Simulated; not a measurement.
# Er3O: one candidate of a structure search

Where does this trial cell of Er3O go when cell and atoms are let free?

Method: DFT PBE, scalar-relativistic, plane waves, PAW; 4f electrons in the core of a trivalent norm-conserving potential.

2 further runs of the same task are left out: 2 that didn't finish. Runs told in other sessions of the task aren't counted.

## Step 1: The structure to begin with

It takes space group Pm-3m (No. 221, cubic). The conventional cell has a = 4.437 Å, b = 4.437 Å, c = 4.437 Å, α = 90.00°, β = 90.00°, γ = 90.00°. Er (site symmetry 4/mmm) is surrounded by 8 Er at 3.14 Å and 4 O at 3.14 Å. Around O (site symmetry m-3m) lie 12 Er at 3.14 Å.

Structure file:

```cif
data_structure
_symmetry_space_group_name_H-M 'P 1'
_symmetry_Int_Tables_number 1
_cell_length_a 4.4373
_cell_length_b 4.4373
_cell_length_c 4.4373
_cell_angle_alpha 90.000
_cell_angle_beta 90.000
_cell_angle_gamma 90.000
_cell_volume 87.37
loop_
_atom_site_label
_atom_site_type_symbol
_atom_site_fract_x
_atom_site_fract_y
_atom_site_fract_z
_atom_site_occupancy
Er1 Er 0.00000 0.50000 0.50000 1
Er2 Er 0.50000 0.00000 0.50000 1
Er3 Er 0.50000 0.50000 0.00000 1
O1 O 0.00000 0.00000 0.00000 1
```

Recipe of the guess: species swapped into a database cell of Pr3Sn (Pm-3m, No. 221), with Er on the Pr sites and O on the Sn sites. Its size is a rough estimate.

## Step 2: A first look at the guess

File input.yaml:

```yaml
crystal:
  lattice:
    - [4.43730463, 0.0, 0.0]
    - [0.0, 4.43730463, 0.0]
    - [0.0, 0.0, 4.43730463]
  atoms:
    - { symbol: Er, position: [0.0, 0.5, 0.5] }
    - { symbol: Er, position: [0.5, 0.0, 0.5] }
    - { symbol: Er, position: [0.5, 0.5, 0.0] }
    - { symbol: O, position: [0.0, 0.0, 0.0] }
basis:
  ecutwfc: 770
kpoints:
  mp_grid: { grid: [4, 4, 4] }
hamiltonian:
  xc: pbe
  pseudopotentials:
    kind: paw
    paw: { Er: "pseudopotentials/pbe/nc/lanthanide_3plus/Er.nc.paw" }
scf:
  occupations: { method: gaussian, width: 0.1 }
  lower_state_search: "off"
output:
  forces: true
  stress: true
  eigenvalues: true
```

Command:

```
$ dft run input.yaml --threads 1 --pin off --max-ram 2560MiB --backend cpu --events-out ev --progress --plain --runs-dir out
```

The program printed, shortened:

```text
[...]
SCF converged after 12 iterations
Free energy (F): -4249.604692 eV
[...]
E sigma→0 (E₀):  -4249.593280 eV
Entropy (-TS):   -0.022824 eV (-5.706 meV/atom)
Fermi energy:    11.508905 eV
[...]
--- Forces (eV/Å), atoms counted from 1 ---
  atom   1  Er     0.00000000    -0.00000000     0.00000000
  atom   2  Er    -0.00000000    -0.00000000    -0.00000000
  atom   3  Er    -0.00000000     0.00000000    -0.00000000
  atom   4  O     -0.00000000     0.00000000     0.00000000
[...]
--- Stress (GPa, compression-positive) ---
        4.031293       0.000000      -0.000000
        0.000000       4.031293       0.000000
        0.000000       0.000000       4.031293
  P = ⅓ Tr σ = 4.0313 GPa (40.313 kbar)
--- Band table (eV; the first three rows and the last of 10) ---
  k-point 0: bands = ["-39.2473", "-39.0700", "-39.0700", "-13.6105", "-13.6105", "-13.6105", "-12.9801", "-12.9801", "-12.9801", "-12.5154", "-12.5154", "-12.5154", "-5.7842", "6.7426", "8.5759", "8.5759", "8.5759", "9.7027", "10.2933", "10.2933", "10.7149", "10.7149", "10.7149", "15.7082"]
[...]
```

Wall time 4.9 s (1 thread of Arm Neoverse V1, shared host); peak memory 0.36 GiB.

From the probe: pressure 4.0 GPa, largest force 0.00 eV/Å, gap on this mesh none (metal). A cheap, loose relaxation comes first.

## Step 3: Coarse relaxation

input.yaml, as its differences from that of step 2:

```diff
@@ -26 +26,6 @@
   eigenvalues: true
+relax:
+  adjacent_minimum: "off"
+  f_tol: 0.04
+  max_steps: 70
+  cell: { stress_tol: 0.4 }
```

Command:

```
$ dft run input.yaml --threads 1 --pin off --max-ram 2560MiB --backend cpu --events-out ev --progress --plain --runs-dir out
```

The program printed:

```text
Warning: RAYON_NUM_THREADS=1 ignored (pool sized by the plan → 1); use --threads N
Er: read from a norm-conserving record beside PAW files; such a site has no one-centre terms, and under a hybrid no exact exchange with its core (scaled_semilocal), whatever hamiltonian.pseudopotentials.frozen_core_exchange says
Engine: dft, aarch64-unknown-linux-gnu
Pseudopotentials: kind: paw
Pseudopotential: Er, nc, valence charge 11, recommended cutoff 761.918815 eV (normal), <dir>
Pseudopotential: O, paw, valence charge 6, recommended cutoff 420 eV (normal), O.paw
Functional definition: PBE
  parameter kappa = 0.804
  parameter beta = 0.06672455060314922
  exchange = pbe_x(kappa = kappa, mu = beta*pi^2/3)
  correlation = pbe_c(beta = beta)
Crystal: 4 atoms, lattice volume = 87.369 Å³
Basis set: ecut = 770 eV, 4169 PW (Γ), exchange–correlation on 90×90×90 points (8 copies of the dense FFT grid, shifted against one another)
Bands: 24, of which v1, the nominal top of the filled ones, is band 20 counted from 1 (19 counted from 0)
Symmetry: 48 space group operations
Space group: Pm-3m (ITA 221), of the structure as read, at distance tolerance 4.4e-5 Å
k-points: 10 of 64
Non-local potential: Er, projectors of the file, l = 0: 2, l = 1: 2, l = 2: 2, l = 3: 1
Non-local potential: O, projectors of the file, l = 0: 2, l = 1: 2, l = 2: 1
PAW form: soft (Blöchl's): semilocal exchange-correlation on the pseudo side does not see the compensation charge
PAW one-centre angular grid: O, 110 points (default); XC on 64 Gauss nodes
Initial density: superposition of atomic densities (chi_scale 0.1, normalization cell, long waves kept (reshape's long-wave potential 0.02 eV rms))
Initial wavefunctions: pseudopotential atomic-orbital guess
Functional: x = pbe(κ = 0.804, μ = 0.2195149727645171), c = pbe(β = 0.06672455060314922)
SCF iter   1: F=—  HF=-4264.525418 eV  |F-HF|=—  |Δ(HF+E_count)|=         —  Δρ=2.86e-1  dr2=1.27e2  ethr=3.10e-3  ⟨swp⟩=5.7  Hψ=1100  notcnv=0
preconditioner: auto → Resta (q_TF=auto, 2.385 Å⁻¹)  ε∞=14.5  [insulator: Δε(μ)=0.199 eV  Ē_g=4.192 eV  σ=0.100 eV  W_gap=0.77  n_scr=18 (ndim 8)  ℏωp=15.4 eV  f_vac=0.000  D(μ)=2.20/eV (n_scr^D=18)  ε∞_Penn≈14.5]
SCF iter   2: F=—  HF=-4258.536981 eV  |F-HF|=—  |Δ(HF+E_count)|=    5.99e0  Δρ=2.27e-1  dr2=3.86e1  ethr=3.10e-3  ⟨swp⟩=4.8  Hψ=847  notcnv=0  defer=1
preconditioner: auto → Kerker (q_TF=auto, 2.385 Å⁻¹)  [metal: Δε(μ)=0.046 eV  Ē_g=5.562 eV  σ=0.100 eV  W_gap=0.25  n_scr=18 (ndim 8)  ℏωp=14.3 eV  f_vac=0.000  D(μ)=9.17/eV (n_scr^D=122)]
SCF iter   3: F=—  HF=-4250.270212 eV  |F-HF|=—  |Δ(HF+E_count)|=    8.27e0  Δρ=5.85e-2  dr2=3.38e0  ethr=3.10e-3  ⟨swp⟩=4.0  Hψ=549  notcnv=0  defer=1
SCF iter   4: F=—  HF=-4249.917660 eV  |F-HF|=—  |Δ(HF+E_count)|=   3.53e-1  Δρ=4.26e-2  dr2=2.64e0  ethr=3.10e-3  ⟨swp⟩=3.0  Hψ=472  notcnv=0  defer=2
SCF iter   5: F=—  HF=-4249.641605 eV  |F-HF|=—  |Δ(HF+E_count)|=   2.76e-1  Δρ=9.07e-3  dr2=1.96e-1  ethr=3.10e-3  ⟨swp⟩=2.7  Hψ=410  notcnv=0  defer=2
SCF iter   6: F=—  HF=-4249.615665 eV  |F-HF|=—  |Δ(HF+E_count)|=   2.59e-2  Δρ=5.35e-3  dr2=6.41e-2  ethr=5.02e-4  ⟨swp⟩=1.5  Hψ=250  notcnv=0  defer=2
SCF iter   7: F=—  HF=-4249.606824 eV  |F-HF|=—  |Δ(HF+E_count)|=   8.84e-3  Δρ=2.22e-3  dr2=1.21e-2  ethr=1.64e-4  ⟨swp⟩=1.4  Hψ=249  notcnv=0  defer=2
SCF iter   8: F=—  HF=-4249.605147 eV  |F-HF|=—  |Δ(HF+E_count)|=   1.68e-3  Δρ=1.14e-3  dr2=2.64e-3  ethr=3.11e-5  ⟨swp⟩=1.5  Hψ=285  notcnv=0  defer=2
SCF iter   9: F=—  HF=-4249.604770 eV  |F-HF|=—  |Δ(HF+E_count)|=   3.76e-4  Δρ=3.61e-4  dr2=2.40e-4  ethr=6.77e-6  ⟨swp⟩=1.9  Hψ=275  notcnv=0  defer=1
SCF iter  10: F=—  HF=-4249.604744 eV  |F-HF|=—  |Δ(HF+E_count)|=   2.66e-5  Δρ=2.39e-5  dr2=6.27e-7  ethr=6.16e-7  ⟨swp⟩=1.9  Hψ=302  notcnv=0  defer=1
SCF iter  11: F=—  HF=-4249.604692 eV  |F-HF|=—  |Δ(HF+E_count)|=   5.23e-5  Δρ=3.93e-6  dr2=1.90e-8  ethr=2.56e-10  ⟨swp⟩=10.0  Hψ=1404  notcnv=0
SCF iter  12: F=-4249.604692 eV  HF=-4249.604692 eV  |F-HF|=8.13e-10  |Δ(HF+E_count)|=  7.60e-10  Δρ=1.01e-6  dr2=1.06e-9  ethr=4.87e-11  ⟨swp⟩=2.3  Hψ=768  notcnv=0
SCF 1 converged in 12 iterations: F = -4249.604692 eV  dr2 = 1.06e-9
relax step   1: F+E_penalty+E_count = -4249.60469164 eV  Δ(F+E_penalty+E_count) = +0.000e0 eV  max|allowed force component| = 2.464e-29 eV/Å  Δτ_max = 0.0000 Å  P = +4.031 GPa  Ω = 87.369 Å³  (12 SCF iters, dr2 threshold 1.00e-7 eV, accepted)
Crystal: 4 atoms, lattice volume = 98.853 Å³
Basis set: ecut = 770 eV, 4801 PW (Γ), exchange–correlation on 90×90×90 points (8 copies of the dense FFT grid, shifted against one another)
Initial density: handed on by an earlier stage of this run
Initial wavefunctions: those handed on with the density
SCF iter   1: F=—  HF=-4249.985404 eV  |F-HF|=—  |Δ(HF+E_count)|=         —  Δρ=3.60e-2  dr2=2.42e0  ethr=3.10e-3  ⟨swp⟩=8.5  Hψ=1269  notcnv=0
preconditioner: auto → Kerker (q_TF=auto, 2.337 Å⁻¹)  [metal: Δε(μ)=0.061 eV  Ē_g=3.388 eV  σ=0.100 eV  W_gap=0.32  n_scr=18 (ndim 8)  ℏωp=13.5 eV  f_vac=0.000  D(μ)=5.07/eV (n_scr^D=56)]
SCF iter   2: F=—  HF=-4249.702080 eV  |F-HF|=—  |Δ(HF+E_count)|=   2.83e-1  Δρ=8.01e-3  dr2=2.50e-1  ethr=3.10e-3  ⟨swp⟩=2.1  Hψ=353  notcnv=0
SCF iter   3: F=—  HF=-4249.658170 eV  |F-HF|=—  |Δ(HF+E_count)|=   4.39e-2  Δρ=4.39e-3  dr2=4.04e-2  ethr=6.42e-4  ⟨swp⟩=1.6  Hψ=254  notcnv=0  defer=1
SCF iter   4: F=—  HF=-4249.645757 eV  |F-HF|=—  |Δ(HF+E_count)|=   1.24e-2  Δρ=1.07e-3  dr2=2.00e-3  ethr=1.04e-4  ⟨swp⟩=2.0  Hψ=355  notcnv=0  defer=1
SCF iter   5: F=—  HF=-4249.645817 eV  |F-HF|=—  |Δ(HF+E_count)|=   6.02e-5  Δρ=5.35e-4  dr2=4.71e-4  ethr=5.12e-6  ⟨swp⟩=2.0  Hψ=344  notcnv=0
SCF iter   6: F=—  HF=-4249.645775 eV  |F-HF|=—  |Δ(HF+E_count)|=   4.15e-5  Δρ=9.94e-5  dr2=1.76e-5  ethr=1.21e-6  ⟨swp⟩=1.9  Hψ=277  notcnv=0
SCF iter   7: F=—  HF=-4249.645696 eV  |F-HF|=—  |Δ(HF+E_count)|=   7.97e-5  Δρ=2.10e-5  dr2=8.02e-7  ethr=4.50e-8  ⟨swp⟩=2.0  Hψ=281  notcnv=0
SCF iter   8: F=-4249.645695 eV  HF=-4249.645695 eV  |F-HF|=2.48e-8  |Δ(HF+E_count)|=   6.22e-8  Δρ=5.12e-6  dr2=3.70e-8  ethr=1.03e-9  ⟨swp⟩=6.7  Hψ=1161  notcnv=0
SCF 2 converged in 8 iterations: F = -4249.645695 eV  dr2 = 3.70e-8
relax step   2: F+E_penalty+E_count = -4249.64569544 eV  Δ(F+E_penalty+E_count) = -4.100e-2 eV  max|allowed force component| = 1.012e-29 eV/Å  Δτ_max = 0.0000 Å  P = -2.335 GPa  Ω = 98.853 Å³  energy of the carried Pulay correction = -6.347e-4 eV  (8 SCF iters, dr2 threshold 4.00e-7 eV, accepted)
Crystal: 4 atoms, lattice volume = 94.307 Å³
Basis set: ecut = 770 eV, 4625 PW (Γ), exchange–correlation on 90×90×90 points (8 copies of the dense FFT grid, shifted against one another)
iter 1 solved again at ethr=7.21e-4 eV; its pass at ethr=3.10e-3 eV (dr2=2.81e-1 eV) is discarded
SCF iter   1: F=—  HF=-4249.721547 eV  |F-HF|=—  |Δ(HF+E_count)|=         —  Δρ=1.28e-2  dr2=2.80e-1  ethr=7.21e-4  ⟨swp⟩=1.0  Hψ=1409  notcnv=0
preconditioner: auto → Kerker (q_TF=auto, 2.355 Å⁻¹)  [metal: Δε(μ)=0.086 eV  Ē_g=3.086 eV  σ=0.100 eV  W_gap=0.44  n_scr=18 (ndim 8)  ℏωp=13.8 eV  f_vac=0.000  D(μ)=5.41/eV (n_scr^D=56)]
SCF iter   2: F=—  HF=-4249.690682 eV  |F-HF|=—  |Δ(HF+E_count)|=   3.09e-2  Δρ=3.16e-3  dr2=3.47e-2  ethr=7.18e-4  ⟨swp⟩=2.1  Hψ=304  notcnv=0
preconditioner: auto → Resta (q_TF=auto, 2.355 Å⁻¹)  ε∞=20.2  [insulator: Δε(μ)=0.103 eV  Ē_g=3.146 eV  σ=0.100 eV  W_gap=0.50  n_scr=18 (ndim 8)  ℏωp=13.8 eV  f_vac=0.000  D(μ)=4.95/eV (n_scr^D=32)  ε∞_Penn≈20.2]
SCF iter   3: F=—  HF=-4249.684394 eV  |F-HF|=—  |Δ(HF+E_count)|=   6.29e-3  Δρ=1.26e-3  dr2=4.82e-3  ethr=8.89e-5  ⟨swp⟩=1.7  Hψ=274  notcnv=0
SCF iter   4: F=—  HF=-4249.682912 eV  |F-HF|=—  |Δ(HF+E_count)|=   1.48e-3  Δρ=2.82e-4  dr2=4.90e-5  ethr=1.24e-5  ⟨swp⟩=2.0  Hψ=347  notcnv=0
SCF iter   5: F=—  HF=-4249.682866 eV  |F-HF|=—  |Δ(HF+E_count)|=   4.53e-5  Δρ=6.34e-5  dr2=2.18e-6  ethr=1.26e-7  ⟨swp⟩=2.4  Hψ=477  notcnv=0
SCF iter   6: F=-4249.682867 eV  HF=-4249.682867 eV  |F-HF|=1.28e-8  |Δ(HF+E_count)|=   2.49e-7  Δρ=7.94e-6  dr2=6.10e-8  ethr=1.03e-9  ⟨swp⟩=7.7  Hψ=1209  notcnv=0
SCF 3 converged in 6 iterations: F = -4249.682867 eV  dr2 = 6.10e-8
relax step   3: F+E_penalty+E_count = -4249.68286653 eV  Δ(F+E_penalty+E_count) = -3.717e-2 eV  max|allowed force component| = 3.205e-30 eV/Å  Δτ_max = 0.0000 Å  P = -0.194 GPa  Ω = 94.307 Å³  energy of the carried Pulay correction = -3.930e-4 eV  (6 SCF iters, dr2 threshold 4.00e-7 eV, accepted)
Initial wavefunctions: pseudopotential atomic-orbital guess (no wavefunctions were taken with the density)
iter 1 solved again at ethr=2.06e-8 eV; its pass at ethr=3.10e-3 eV (dr2=8.05e-6 eV) is discarded
SCF iter   1: F=—  HF=-4249.683805 eV  |F-HF|=—  |Δ(HF+E_count)|=         —  Δρ=8.50e-5  dr2=3.99e-7  ethr=2.06e-8  ⟨swp⟩=4.5  Hψ=1867  notcnv=0
preconditioner: auto → Resta (q_TF=auto, 2.355 Å⁻¹)  ε∞=19.8  [insulator: Δε(μ)=0.115 eV  Ē_g=3.181 eV  σ=0.100 eV  W_gap=0.53  n_scr=18 (ndim 8)  ℏωp=13.8 eV  f_vac=0.000  D(μ)=4.78/eV (n_scr^D=32)  ε∞_Penn≈19.8]
SCF iter   2: F=—  HF=-4249.683741 eV  |F-HF|=—  |Δ(HF+E_count)|=   6.35e-5  Δρ=4.41e-5  dr2=1.20e-7  ethr=1.02e-9  ⟨swp⟩=2.5  Hψ=431  notcnv=0
iter 3 did not close the SCF: its close was put off for the readings that it lacked (scf_convergence_deferred on its scf_iter line)
SCF iter   3: F=-4249.683743 eV  HF=-4249.683743 eV  |F-HF|=2.13e-9  |Δ(HF+E_count)|=   2.04e-6  Δρ=1.82e-6  dr2=2.29e-9  ethr=3.08e-10  ⟨swp⟩=2.0  Hψ=411  notcnv=0
iter 4 did not close the SCF: its close was put off for the readings that it lacked (scf_convergence_deferred on its scf_iter line)
SCF iter   4: F=-4249.683743 eV  HF=-4249.683743 eV  |F-HF|=3.06e-10  |Δ(HF+E_count)|=   2.15e-9  Δρ=6.58e-7  dr2=4.27e-10  ethr=5.88e-12  ⟨swp⟩=2.0  Hψ=429  notcnv=0
iter 5 did not close the SCF: its close was put off for the readings that it lacked (scf_convergence_deferred on its scf_iter line)
SCF iter   5: F=-4249.683743 eV  HF=-4249.683743 eV  |F-HF|=6.37e-12  |Δ(HF+E_count)|=  2.18e-11  Δρ=1.93e-7  dr2=1.52e-11  ethr=1.09e-12  ⟨swp⟩=2.0  Hψ=278  notcnv=0
SCF iter   6: F=-4249.683743 eV  HF=-4249.683743 eV  |F-HF|=9.09e-13  |Δ(HF+E_count)|=  9.09e-12  Δρ=2.73e-8  dr2=6.38e-13  ethr=1.00e-12  ⟨swp⟩=2.6  Hψ=717  notcnv=0
SCF 4 converged in 6 iterations: F = -4249.683743 eV  dr2 = 6.38e-13
relax step   4: F+E_penalty+E_count = -4249.68374344 eV  Δ(F+E_penalty+E_count) = -8.769e-4 eV  max|allowed force component| = 1.193e-29 eV/Å  Δτ_max = 0.0000 Å  P = -0.166 GPa  Ω = 94.307 Å³  stress off target by 1.66e-1 GPa  SCF on the basis re-selected at this cell (its energy is not comparable with the rows above)  (6 SCF iters)
basis re-selected at this cell: Δ(F+E_penalty+E_count) = -8.769e-4 eV, ΔP = +0.027 GPa vs the last step (what re-selecting the basis moved, of the pressure what is left beyond the Pulay correction that the steps carried, after the strain that the cell walked since its last selection, with what the two solves' SCF thresholds leave and, on support functions, any second-order correction that the steps lacked; it is no measure of the basis error at this ecutwfc). This SCF's stress stands 1.66e-1 GPa from its target on what of the cell is left free (relax.cell.stress_tol is 4.00e-1 GPa) and its largest allowed force component is 1.19e-29 eV/Å (relax.f_tol is 4.00e-2 eV/Å): within both
SCF converged after 6 iterations
Free energy (F): -4249.683743 eV
Harris-Foulkes:  -4249.683743 eV  (|F-HF|=9.09e-13)
Internal energy: -4249.659844 eV  (E = F + TS)
E sigma→0 (E₀):  -4249.671794 eV
Entropy (-TS):   -0.023899 eV (-5.975 meV/atom)
Fermi energy:    10.527676 eV
--- Per-component energies (eV) ---
  E_band       = -401.374790
  E_kinetic    = 1083.776174
  E_local      = -1973.108141  (includes V_loc(G=0)·N_el)
  E_nonlocal   = 30.849395
  E_hartree    = 603.444880
  E_xc         = -1013.914842
  E_vxc        = -716.278430  (∫ρ·V_xc dr)
  E_paw        = -156.202132  (= ΣΔE_a)
  E_vpaw       = -33.503713  (= ΣTr[D̂ρ^β])
  E_aug_tail   = 0.000152  (compensation charges beyond the density's cutoff)
  E_ewald      = -2824.505330
  E_smearing   = -0.023899  (= −TS)
  E_closure    = -0.000000  (closes the sum)
  Σ components = -4249.683743   (vs F -4249.683743, Δ=0.00e0)
--- Forces (eV/Å), atoms counted from 1 ---
  atom   1  Er    -0.00000000    -0.00000000     0.00000000
  atom   2  Er    -0.00000000    -0.00000000     0.00000000
  atom   3  Er    -0.00000000     0.00000000     0.00000000
  atom   4  O      0.00000000     0.00000000     0.00000000
  max |Σ_I F_I| component: 1.12e-29 eV/Å
--- Stress (GPa, compression-positive) ---
       -0.166291      -0.000000       0.000000
       -0.000000      -0.166291      -0.000000
        0.000000      -0.000000      -0.166291
  P = ⅓ Tr σ = -0.1663 GPa (-1.663 kbar)
--- Band table (eV; the first three rows and the last of 10) ---
  k-point 0: bands = ["-40.4195", "-40.2904", "-40.2904", "-14.6603", "-14.6603", "-14.6603", "-14.1707", "-14.1707", "-14.1707", "-13.7802", "-13.7802", "-13.7802", "-6.5048", "5.7686", "7.8203", "7.8203", "7.8203", "8.8578", "9.4304", "9.4304", "9.8435", "9.8435", "9.8435", "14.4753"]
  k-point 1: bands = ["-40.4031", "-40.3069", "-40.2903", "-14.5928", "-14.5928", "-14.5581", "-14.1983", "-14.1983", "-14.1812", "-13.9223", "-13.8285", "-13.8285", "-6.4778", "6.0478", "7.5415", "7.6459", "7.6459", "9.4254", "10.0501", "10.1204", "10.2413", "10.5043", "10.5043", "13.8640"]
  k-point 2: bands = ["-40.3765", "-40.3335", "-40.2901", "-14.4971", "-14.4971", "-14.3599", "-14.2545", "-14.2545", "-14.1917", "-14.1598", "-13.8764", "-13.8764", "-6.4511", "6.0341", "7.5066", "7.5066", "8.2935", "9.5917", "10.3109", "10.9656", "11.2736", "12.1065", "12.1065", "12.1304"]
  k-point 9: bands = ["-40.3328", "-40.3328", "-40.3328", "-14.8988", "-14.6356", "-14.6356", "-14.6356", "-13.8834", "-13.8834", "-13.8834", "-13.7497", "-13.7497", "-6.4694", "7.5141", "7.5141", "7.5141", "8.5788", "8.5788", "8.5788", "10.2759", "12.3122", "12.3122", "12.3122", "12.3173"]
--- Relaxed structure (3 steps of the walk, 3 accepted, 1 SCFs on fresh bases) ---
  F+E_penalty+E_count = -4249.68374344 eV   max|allowed force component| = 1.193e-29 eV/Å   (the final SCF, on the basis selected at the relaxed cell)
  cell:  # Å, volume = 94.3067 Å³
    - [4.55177530463779, -1.6049416203226963e-33, -4.7506271961551806e-33]
    - [-5.9382839951939775e-34, 4.55177530463779, -2.5679065925163143e-34]
    - [-4.237045877651919e-33, -2.5679065925163143e-34, 4.55177530463779]
  atoms:
    - { symbol: Er, position: [-3.7977755458712274e-35, 0.5, 0.5] }
    - { symbol: Er, position: [0.5, 8.816264660056327e-36, 0.5] }
    - { symbol: Er, position: [0.5, 0.5, 9.042322728318893e-37] }
    - { symbol: O, position: [4.5211613641287014e-35, -2.0119168070382231e-35, -2.712696818482456e-36] }
```

Run time: 17 s. Hardware: 1 thread of Arm Neoverse V1, shared host; peak memory 0.38 GiB.

Step by step:

```csv
step,E - E(step 1) (eV/cell),largest force component (eV/Å),pressure (GPa),volume (Å³)
1,0.0000,0.0000,4.03,87.37
2,-0.0410,0.0000,-2.34,98.85
3,-0.0782,0.0000,-0.19,94.31
4,-0.0791,0.0000,-0.17,94.31
```

Step 1 is the start. Step 4 repeats the geometry before it on a plane-wave basis chosen anew for that cell, so its energy need not be comparable with the rows above.

|  | before | after | change |
| --- | --- | --- | --- |
| a (Å) | 4.437 | 4.552 | +2.6 % |
| b (Å) | 4.437 | 4.552 | +2.6 % |
| c (Å) | 4.437 | 4.552 | +2.6 % |
| volume (Å³/atom) | 21.84 | 23.58 | +7.9 % |
| shortest distance (Å) | 3.138 | 3.219 | +2.6 % |
| space group (0.01 Å) | Pm-3m | Pm-3m | same |

Forces and stress were held to the start's 48 operations: a distortion of lower symmetry was not tested.

[end of part 1 of 2]
